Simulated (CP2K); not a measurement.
# AM1 run of C2H2Br (SMILES C=[C]Br)

Aim: the energy change on altering one bond length of C2H2Br at AM1, from 2 runs. 

Program for the calculation: CP2K 2026.2.

3 further runs of the same task are left out: 3 set aside as unsound or not needed.

**1. The molecule**

The species is C2H2Br (5 atoms), meant as a doublet with charge 0. SMILES: `C=[C]Br`. Geometry: relaxed at GFN2-xTB.

Bond lengths: C1–C2 1.297 Å, C2–Br3 1.827 Å, C1–H4 1.088 Å, C1–H5 1.079 Å. Angles: C1–C2–Br3 136.8°, C2–C1–H4 124.6°, C2–C1–H5 120.2°, H4–C1–H5 115.1°.

**2. A single-point energy at AM1**

job.inp

```
&global
 project_name job
 run_type ENERGY
 print_level MEDIUM
&end global
&force_eval
 method QUICKSTEP
 &dft
  charge 0
  multiplicity 2
  unrestricted_kohn_sham T
  &qs
   method AM1
   eps_default 1.0E-10
   &se
    &coulomb
     cutoff [angstrom] 50
     rc_range [angstrom] 0
    &end coulomb
    &exchange
     cutoff [angstrom] 50
     rc_range [angstrom] 0
    &end exchange
   &end se
  &end qs
  &poisson
   periodic NONE
   poisson_solver ANALYTIC
  &end poisson
  &scf
   scf_guess ATOMIC
   eps_scf 1.0E-06
   max_scf 100
   added_mos 2
   &diagonalization
    algorithm STANDARD
   &end diagonalization
   &mixing
    method DIRECT_P_MIXING
    alpha 0.4
   &end mixing
  &end scf
  &print
   &moments
    periodic F
    reference COM
    max_moment 1
   &end moments
   &mo ON
    energies T
    occupation_numbers T
    ndigits 6
    &each
     qs_scf 0
    &end each
    add_last NUMERIC
   &end mo
   &hirshfeld OFF
   &end hirshfeld
  &end print
 &end dft
 &subsys
  &cell
   abc [angstrom] 11.3 9.8 9
   periodic NONE
  &end cell
  &coord
   UNIT bohr
   C      1.0652197    -0.2838936    -0.2946839
   C     -1.2871869    -0.6777125     0.2730654
   Br    -4.0239639     1.2452539     1.1264279
   H      1.9550351     1.5680758    -0.3700840
   H      2.2908961    -1.8517426    -0.7347066
  &end coord
  &topology
   &center_coordinates
   &end center_coordinates
  &end topology
 &end subsys
&end force_eval
```

Started as:

```
$ OMP_NUM_THREADS=1 cp2k.psmp -i job.inp > job.out 2>&1
```

The log of the run:

```text
CP2K| version string:                                       CP2K version 2026.2
[...]
 GLOBAL| Method name                                                        CP2K
[...]
 GLOBAL| Run type                                                         ENERGY
[...]
                             - Atoms:                                          5
[...]
                             - Spherical basis functions:                     14
[...]
 Number of electrons:                                                          9
[...]
     1 P_Mix/Diag. 0.40E+00    0.0     0.45274922       -19.8221913134 -1.98E+01
[...]
    28 DIIS/Diag.  0.14E-06    0.0     0.00000042       -23.3195507591 -1.22E-12
  *** SCF run converged in    28 steps ***
  Core-core repulsion energy [eV]:                            657.11517822272936
  Core Hamiltonian energy [eV]:                             -1014.37519005336242
  Two-electron integral energy [eV]:                         -554.59447047635024
  Electronic energy [eV]:                                   -1291.67242529153759
  Total energy [eV]:                                         -634.55724706880824
  Atomic reference energy [eV]:                               637.23790218831130
  Heat of formation [kcal/mol]:                                61.81738050190531
[...]
 SE_DIPOLE| Moment [Debye]         -1.08599240      -0.66908163       0.22210008
 SE_DIPOLE| Derivative [a.u.]       0.00000000       0.00000000       0.00000000
 ENERGY| Total FORCE_EVAL ( QS ) energy [hartree]            -23.319550759117984
[...]
```

Run time: 0.33 s. Hardware: 1 thread of Arm Neoverse V1, shared host.

**3. The distorted shape**

run.inp

```
&FORCE_EVAL
    METHOD QS
    &DFT
        MULTIPLICITY 2
        UKS T
        &QS
            METHOD AM1
            EPS_DEFAULT 1.0E-10
            &SE
                &COULOMB
                    CUTOFF [angstrom] 50
                    RC_RANGE [angstrom] 0
                &END COULOMB
                &EXCHANGE
                    CUTOFF [angstrom] 50
                    RC_RANGE [angstrom] 0
                &END EXCHANGE
            &END SE
        &END QS
        &POISSON
            PERIODIC NONE
            POISSON_SOLVER ANALYTIC
        &END POISSON
        &SCF
            SCF_GUESS ATOMIC
            EPS_SCF 1.0E-06
            MAX_SCF 100
            ADDED_MOS 2
            &DIAGONALIZATION
                ALGORITHM STANDARD
            &END DIAGONALIZATION
            &MIXING
                METHOD DIRECT_P_MIXING
                ALPHA 0.4
            &END MIXING
        &END SCF
        &PRINT
            &MOMENTS
                PERIODIC F
                REFERENCE COM
                MAX_MOMENT 1
            &END MOMENTS
            &MO ON
                ENERGIES T
                OCCUPATION_NUMBERS T
                NDIGITS 6
                &EACH
                    QS_SCF 0
                &END EACH
                ADD_LAST NUMERIC
            &END MO
            &HIRSHFELD OFF
            &END HIRSHFELD
        &END PRINT
    &END DFT
    &SUBSYS
        &CELL
            ABC 11.6 9.8 9.1
            PERIODIC NONE
        &END CELL
        &COORD
            UNIT bohr
            C      1.6125241    -0.6684509    -0.4653413
            C     -0.7398826    -1.0622699     0.1024080
            Br    -4.0239639     1.2452539     1.1264279
            H      2.5023394     1.1835185    -0.5407414
            H      2.8382005    -2.2363000    -0.9053640
        &END COORD
        &TOPOLOGY
            &CENTER_COORDINATES
            &END CENTER_COORDINATES
        &END TOPOLOGY
    &END SUBSYS
&END FORCE_EVAL
&GLOBAL
    PROJECT_NAME run
    RUN_TYPE ENERGY
    PRINT_LEVEL MEDIUM
&END GLOBAL
```

Started as:

```
$ OMP_NUM_THREADS=1 cp2k.psmp -i run.inp -o run.out
```

The log of the run:

```text
CP2K| version string:                                       CP2K version 2026.2
[...]
 GLOBAL| Method name                                                        CP2K
[...]
 GLOBAL| Run type                                                         ENERGY
[...]
                             - Atoms:                                          5
[...]
                             - Spherical basis functions:                     14
[...]
 Number of electrons:                                                          9
[...]
     1 P_Mix/Diag. 0.40E+00    0.0     0.46105248       -19.9170617903 -1.99E+01
[...]
    29 DIIS/Diag.  0.19E-06    0.0     0.00000043       -23.2711945111  6.75E-14
  *** SCF run converged in    29 steps ***
  Core-core repulsion energy [eV]:                            611.93851356921300
  Core Hamiltonian energy [eV]:                             -1018.05002765235076
  Two-electron integral energy [eV]:                         -454.25978511556286
  Electronic energy [eV]:                                   -1245.17992021013220
  Total energy [eV]:                                         -633.24140664091919
  Atomic reference energy [eV]:                               637.23790218831130
  Heat of formation [kcal/mol]:                                92.16138403253673
[...]
 SE_DIPOLE| Moment [Debye]         -2.08096595      -0.04890466       0.52591209
 SE_DIPOLE| Derivative [a.u.]       0.00000000       0.00000000       0.00000000
 ENERGY| Total FORCE_EVAL ( QS ) energy [hartree]            -23.271194511055576
[...]
```

Run time: 0.35 s. Hardware: 1 thread of Arm Neoverse V1, shared host.

**4. Outcome**

At AM1:

| quantity | value |
| --- | --- |
| first shape: total energy | -23.31955 Eh |
| first shape: dipole moment | 1.29 D |
| first shape: HOMO energy (highest over α and β) | -10.16 eV |
| first shape: LUMO energy (lowest over α and β) | -0.04 eV |
| first shape: heat of formation | 61.8 kcal/mol |
| distorted shape: total energy | -23.27119 Eh |
| distorted shape: dipole moment | 2.15 D |
| distorted shape: HOMO energy (highest over α and β) | -10.38 eV |
| distorted shape: LUMO energy (lowest over α and β) | -0.88 eV |
| distorted shape: heat of formation | 92.2 kcal/mol |
| energy change with the C2–Br3 bond stretched from 1.827 to 2.192 Å | 1.316 eV |

**Reading.** With the C2–Br3 bond stretched from 1.827 to 2.192 Å the energy rises by 1.32 eV (30 kcal/mol). The first shape isn't relaxed at this level, so the change isn't measured from a minimum.
